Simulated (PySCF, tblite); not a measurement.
# C₃H₈F₂GeS: geometry, infrared bands and NMR shifts

What infrared bands and NMR shifts should C₃H₈F₂GeS (`CC[S][GeH2][CH](F)F`) show?

Computed with tblite 0.8.0 and PySCF 2.14.0, with density-fitted response routines of our own, on a single molecule in the gas phase. Atoms are numbered from 0 throughout.

### 1 The starting structure

15 atoms, charge 0, multiplicity 1; geometry from: force field or distance geometry start.

Bonds of the start (Å): C0–C1 1.49, C1–S2 1.81, S2–Ge3 2.24, Ge3–C4 1.96, C4–F5 1.38, C4–F6 1.38, C0–H7 1.13, C0–H8 1.12, C0–H9 1.10, C1–H10 1.13, C1–H11 1.12, Ge3–H12 1.55, Ge3–H13 1.55, C4–H14 1.11.

### 2 Geometry optimisation with GFN2-xTB

The job: settings as JSON, then the geometry in Å.

```
{"job": {"kind": "relax", "xc": "GFN2-xTB", "basis": "xTB"}, "charge": 0, "multiplicity": 1}
C     -2.278800    -0.305600    -0.615000
C     -1.717400    -0.969300     0.591800
S      0.086600    -1.081300     0.614500
Ge     1.065900     0.825500    -0.031400
C      2.977800     0.399400    -0.061900
F      3.215500    -0.345700     1.073500
F      3.748300     1.544700    -0.073600
H     -2.573200     0.759000    -0.396000
H     -3.249100    -0.829700    -0.823800
H     -1.631200    -0.382300    -1.505000
H     -2.096000    -2.029300     0.570800
H     -2.126600    -0.442500     1.496000
H      0.780100     1.961100     0.982200
H      0.569900     1.186900    -1.455000
H      3.223700    -0.282800    -0.906000
```

Started as:

```bash
> OMP_NUM_THREADS=1 python probes_run.py task.json out
```

One launch serves the whole session: the jobs run in the order shown.

The log of the run:

```text
step      E/eV     max force
  0    -683.98132    2.096
  1    -684.16386    0.996
  2    -684.25443    0.643
  3    -684.30177    0.584
  4    -684.33162    0.336
  5    -684.34243    0.257
  6    -684.35124    0.253
  7    -684.35784    0.241
  8    -684.36402    0.191
  9    -684.36761    0.102
 10    -684.37000    0.116
 11    -684.37245    0.162
 12    -684.37571    0.191
 13    -684.37926    0.154
 14    -684.38250    0.138
 15    -684.38561    0.152
 16    -684.38941    0.230
 17    -684.39388    0.209
 18    -684.39817    0.181
 19    -684.40223    0.189
 20    -684.40752    0.239
 21    -684.41692    0.377
 22    -684.43166    0.419
 23    -684.44551    0.430
 24    -684.45193    0.323
 25    -684.45759    0.286
 26    -684.46210    0.150
 27    -684.46554    0.125
 28    -684.46957    0.143
 29    -684.47288    0.138
 30    -684.47591    0.122
 31    -684.47836    0.103
 32    -684.48052    0.099
 33    -684.48235    0.096
 34    -684.48361    0.081
 35    -684.48438    0.079
 36    -684.48503    0.098
 37    -684.48574    0.075
 38    -684.48695    0.054
 39    -684.48738    0.059
 40    -684.48797    0.066
 41    -684.48860    0.067
 42    -684.48978    0.087
 43    -684.49128    0.112
 44    -684.49288    0.096
 45    -684.49426    0.080
 46    -684.49563    0.099
 47    -684.49737    0.125
 48    -684.49951    0.132
 49    -684.50154    0.107
 50    -684.50318    0.080
 51    -684.50470    0.109
 52    -684.50601    0.180
 53    -684.50791    0.230
 54    -684.50948    0.151
 55    -684.51116    0.093
 56    -684.51172    0.099
 57    -684.51450    0.130
 58    -684.51679    0.137
 59    -684.51883    0.084
 60    -684.51959    0.078
 61    -684.52014    0.075
 62    -684.52062    0.051
 63    -684.52120    0.043
 64    -684.52170    0.056
 65    -684.52221    0.059
 66    -684.52266    0.050
 67    -684.52312    0.050
 68    -684.52368    0.053
 69    -684.52416    0.049
 70    -684.52454    0.042
 71    -684.52491    0.041
 72    -684.52528    0.053
 73    -684.52562    0.063
 74    -684.52592    0.061
 75    -684.52624    0.048
 76    -684.52660    0.043
 77    -684.52691    0.038
 78    -684.52710    0.029
 79    -684.52724    0.026
 80    -684.52738    0.028
 81    -684.52753    0.026
 82    -684.52766    0.022
 83    -684.52775    0.026
 84    -684.52785    0.029
 85    -684.52801    0.030
 86    -684.52820    0.032
 87    -684.52835    0.022
 88    -684.52842    0.020
 89    -684.52848    0.020
 90    -684.52857    0.026
 91    -684.52869    0.033
 92    -684.52881    0.029
 93    -684.52892    0.025
 94    -684.52901    0.021
 95    -684.52909    0.021
 96    -684.52915    0.022
 97    -684.52919    0.015
 98    -684.52922    0.013
 99    -684.52925    0.011
100    -684.52928    0.015
101    -684.52932    0.017
102    -684.52937    0.024
103    -684.52945    0.026
104    -684.52953    0.020
105    -684.52960    0.018
106    -684.52964    0.018
107    -684.52969    0.022
108    -684.52977    0.025
109    -684.52988    0.027
110    -684.52998    0.023
111    -684.53005    0.022
112    -684.53012    0.022
113    -684.53020    0.024
114    -684.53029    0.023
115    -684.53036    0.017
116    -684.53042    0.018
117    -684.53046    0.016
118    -684.53052    0.019
119    -684.53059    0.023
120    -684.53070    0.025
121    -684.53082    0.031
122    -684.53098    0.037
123    -684.53118    0.046
124    -684.53145    0.063
125    -684.53174    0.070
126    -684.53187    0.100
127    -684.53221    0.034
128    -684.53236    0.028
129    -684.53252    0.027
130    -684.53260    0.029
131    -684.53278    0.030
132    -684.53287    0.022
133    -684.53292    0.018
134    -684.53296    0.019
135    -684.53302    0.019
136    -684.53310    0.016
137    -684.53318    0.028
138    -684.53321    0.039
139    -684.53330    0.022
140    -684.53334    0.012
141    -684.53337    0.010
```

Hardware: 1 thread of Arm Neoverse N1, shared host.

The steps of the relaxation: (not every step is listed)

```csv
step,energy from step 0 (eV),largest force (eV/Å)
0,0.0000,2.0965
1,-0.1825,0.9963
2,-0.2731,0.6432
3,-0.3205,0.5839
4,-0.3503,0.3361
5,-0.3611,0.2568
6,-0.3699,0.2528
7,-0.3765,0.2410
8,-0.3827,0.1914
20,-0.4262,0.2387
32,-0.4992,0.0995
44,-0.5116,0.0955
56,-0.5304,0.0992
68,-0.5424,0.0532
80,-0.5461,0.0277
92,-0.5475,0.0287
104,-0.5482,0.0203
116,-0.5491,0.0179
128,-0.5510,0.0279
136,-0.5518,0.0163
137,-0.5519,0.0276
138,-0.5519,0.0392
139,-0.5520,0.0221
140,-0.5520,0.0117
141,-0.5521,0.0096
```

Close pairs (by a distance rule), those that changed most:

```csv
bond,before (Å),after (Å),change (Å)
Ge3–C4,1.959,2.012,+0.053
C1–H10,1.126,1.089,-0.037
Ge3–H13,1.550,1.514,-0.036
Ge3–H12,1.549,1.513,-0.036
C0–H7,1.126,1.091,-0.035
C1–H11,1.124,1.089,-0.034
C0–H8,1.122,1.088,-0.034
S2–Ge3,2.239,2.206,-0.033
```

The final coordinates are the input of the step that follows.

### 3 Infrared spectrum with GFN2-xTB

The job: settings as JSON, then the geometry in Å.

```
{"job": {"kind": "ir", "xc": "GFN2-xTB", "basis": "xTB"}, "charge": 0, "multiplicity": 1}
C     -2.392484    -0.238601    -0.605839
C     -1.637657    -1.055248     0.420435
S      0.097877    -1.394765    -0.077688
Ge     0.963468     0.634073    -0.047542
C      2.959424     0.421874     0.088754
F      3.346538     0.702161     1.360546
F      3.559352     1.343547    -0.710277
H     -1.966445     0.762048    -0.690142
H     -3.435171    -0.147344    -0.307854
H     -2.347296    -0.718765    -1.580072
H     -2.077681    -2.044767     0.533587
H     -1.618250    -0.561120     1.391239
H      0.481295     1.417095     1.153369
H      0.691443     1.448907    -1.294216
H      3.371173    -0.561105    -0.173179
```

The log of the run:

```text
mode    cm-1     km/mol
  1      17.1      2.02
  2      32.8      1.22
  3      59.4      0.80
  4      77.3      3.77
  5     153.2      1.38
  6     194.5      1.52
  7     239.5      2.35
  8     247.4      9.84
  9     321.7      1.82
 10     405.0     37.80
 11     415.8     62.28
 12     482.0     11.86
 13     551.8     32.60
 14     591.8      8.69
 15     659.7    303.18
 16     663.2     37.54
 17     788.8      4.98
 18     807.5    225.41
 19     997.9    135.64
 20    1014.4      8.18
 21    1028.4      2.09
 22    1059.3     87.32
 23    1085.2      1.50
 24    1199.8     24.03
 25    1222.3      0.57
 26    1252.9     21.30
 27    1257.4      2.30
 28    1402.6      8.93
 29    1446.2      1.25
 30    1480.0      6.99
 31    1484.0      3.75
 32    1873.9    178.43
 33    1936.2    456.11
 34    2895.3     31.26
 35    2978.7     10.55
 36    2991.0     20.61
 37    3010.7     15.32
 38    3027.7     21.86
 39    3046.4     13.21
```

The strongest bands and the atoms that carry them (share of the mass-weighted mode):

```csv
cm⁻¹,km/mol,atoms
405,37.8,"S2 57 %, Ge3 24 %"
416,62.3,"H13 35 %, H12 33 %, Ge3 12 %"
660,303.2,"H13 40 %, H12 28 %, C4 13 %"
808,225.4,"H12 48 %, H13 45 %"
998,135.6,"C4 62 %, F6 18 %, F5 17 %"
1059,87.3,"C4 53 %, F5 20 %, F6 19 %"
1874,178.4,"H13 57 %, H12 42 %"
1936,456.1,"H12 57 %, H13 41 %"
```

### 4 NMR shieldings: PBE0/pcSseg-1

The job, as its differences from that of step 3:

```diff
@@ -1,2 +1,2 @@
-{"job": {"kind": "ir", "xc": "GFN2-xTB", "basis": "xTB"}, "charge": 0, "multiplicity": 1}
+{"job": {"kind": "nmr", "xc": "PBE0", "basis": "pcSseg-1"}, "charge": 0, "multiplicity": 1}
 C     -2.392484    -0.238601    -0.605839
```

Level: GIAO PBE0/pcSseg-1 NMR shielding, non-relativistic, gas phase.

The log of the run:

```text
coarse grid: 59648 points
cycle   1  E = -2792.8936709115  dE = -4.410e-02  |g| = 1.079e+00  |ddm| = 3.457e+00
cycle   2  E = -2792.7853244904  dE =  1.083e-01  |g| = 1.329e+00  |ddm| = 1.276e+00
cycle   3  E = -2793.0138313268  dE = -2.285e-01  |g| = 1.475e-01  |ddm| = 8.357e-01
cycle   4  E = -2793.0171759223  dE = -3.345e-03  |g| = 5.514e-02  |ddm| = 1.118e-01
cycle   5  E = -2793.0175622960  dE = -3.864e-04  |g| = 7.511e-03  |ddm| = 3.182e-02
cycle   6  E = -2793.0175732655  dE = -1.097e-05  |g| = 2.257e-03  |ddm| = 9.786e-03
cycle   7  E = -2793.0175746025  dE = -1.337e-06  |g| = 6.074e-04  |ddm| = 2.993e-03
final grid: 124592 points
cycle   8  E = -2793.0175609829  dE = -3.769e-08  |g| = 7.594e-04  |ddm| = 2.411e-03
cycle   9  E = -2793.0175608767  dE =  1.062e-07  |g| = 9.988e-04  |ddm| = 1.854e-03
cycle  10  E = -2793.0175611353  dE = -2.587e-07  |g| = 7.093e-05  |ddm| = 1.012e-03
cycle  11  E = -2793.0175611364  dE = -1.055e-09  |g| = 1.156e-05  |ddm| = 5.589e-05
cycle  12  E = -2793.0175611364  dE = -2.819e-11  |g| = 4.005e-06  |ddm| = 1.351e-05
converged SCF energy = -2793.0175611364

GIAO shielding tensors (ppm)
atom      isotropic    diamagn.    paramagn.     s11        s22        s33       span
  0 C      164.781     248.351     -83.571    148.453    160.512    185.377     36.925
  1 C      155.245     250.787     -95.543    138.037    153.162    174.534     36.497
  2 S      645.013    1058.977    -413.965    488.927    560.568    885.542    396.615
  3 Ge    1402.205    2756.834   -1354.629   1311.146   1387.041   1508.429    197.283
  4 C       58.223     248.389    -190.165     37.302     66.103     71.264     33.961
  5 F      309.216     472.133    -162.917    186.184    314.617    426.847    240.662
  6 F      305.350     470.887    -165.537    176.893    310.001    429.157    252.264
  7 H       30.571      30.958      -0.387     25.068     32.156     34.489      9.421
  8 H       30.253      27.826       2.427     25.255     26.763     38.741     13.485
  9 H       30.345      29.574       0.771     26.471     28.534     36.030      9.559
 10 H       29.077      30.097      -1.020     22.639     27.443     37.149     14.511
 11 H       29.055      31.544      -2.489     23.250     28.249     35.666     12.416
 12 H       26.837      29.592      -2.755     20.557     22.818     37.136     16.579
 13 H       26.516      29.379      -2.862     19.163     22.930     37.456     18.294
 14 H       25.207      28.547      -3.340     23.315     24.577     27.730      4.415
```

Wall time 56 s (1 thread of Arm Neoverse N1, shared host); peak memory 0.78 GiB.

The references, computed at this level on geometries of the same kind, shield at (ppm): ¹H TMS 31.72, ¹³C TMS 186.9, ¹⁹F CFCl3 170.9, ³³S CS2 504, ⁷³Ge GeMe4 1331. Their shielding less the atom's gives the shift. The references are single molecules in the gas phase, so shifts against H2O, NH3, PH3, H3PO4 or CFCl3 are not on the usual liquid scales and can be off by tens of ppm. Atoms listed in one row are averaged.

```csv
atoms,environment,σ (ppm),δ (ppm)
C4,sp3 CH bonded to 2 F and Ge,58.2,128.7
C1,sp3 CH2 bonded to S,155.2,31.7
C0,methyl carbon,164.8,22.1
H14,hydrogen on an sp3 CH bonded to 2 F and Ge,25.21,6.51
"H12, H13","hydrogen on a germanium bonded to C, S",26.68,5.04
"H10, H11",hydrogen on an sp3 CH2 bonded to S,29.07,2.65
"H7, H8, H9",hydrogen on a methyl carbon,30.39,1.33
S2,"sulfur bonded to C, Ge",645,-141
Ge3,"germanium bonded to C, S, 2 H",1402,-71
"F5, F6",fluorine of a CF2 group,307.3,-136.3
```

The run also stored atomic charges by several schemes (e):

```csv
atoms,Mulliken,IAO,Hirshfeld,ESP fit
C0,-0.27,-0.42,-0.12,-0.20
C1,-0.36,-0.32,-0.06,0.05
S2,-0.21,-0.18,-0.10,-0.34
Ge3,0.30,0.55,0.30,0.19
C4,0.28,0.22,0.07,0.30
"F5, F6",-0.30,-0.30,-0.11,-0.22
```

Mayer bond orders: C0–C1 1.03, C1–S2 0.99, S2–Ge3 1.02, Ge3–C4 0.86, C4–F5 0.91, C4–F6 0.91.

### 5 Outcome

| quantity | value |
| --- | --- |
| strongest single infrared mode (GFN2-xTB) | 1936 cm⁻¹, 456 km/mol |
| zero-point energy (GFN2-xTB) | 63.5 kcal/mol |
| ¹³C shifts against TMS (PBE0/pcSseg-1) | 128.7, 31.7, 22.1 ppm |
| ¹H shifts against TMS (PBE0/pcSseg-1, means over atoms taken as alike) | 6.51, 5.04, 2.65, 1.33 ppm |
| ³³S shifts against CS2 (PBE0/pcSseg-1) | -141 ppm |
| ⁷³Ge shifts against GeMe4 (PBE0/pcSseg-1) | -71 ppm |
| ¹⁹F shifts against CFCl3 (PBE0/pcSseg-1, means over atoms taken as alike) | -136.3 ppm |

**Reading.** The optimisation took 141 steps and gained 0.552 eV; among the close pairs (by a distance rule), Ge3–C4 changed most, from 1.959 to 2.012 Å. No mode is imaginary among the 39: a minimum at this level. The strongest single mode, at 1936 cm⁻¹, moves mainly H12 and H13. Unscaled tight-binding wavenumbers are off by several per cent, some by more. Its intensities can rank the bands wrongly. H14 (hydrogen on an sp3 CH bonded to 2 F and Ge) lies farthest downfield among hydrogen, at 6.51 ppm; its carbon carries F, which withdraws density. At PBE0/pcSseg-1: Shielding is most anisotropic at S2 (span 397 ppm, paramagnetic term -414 ppm). Spin-orbit coupling is left out, which matters for shieldings and couplings at and beside the heavy atoms.
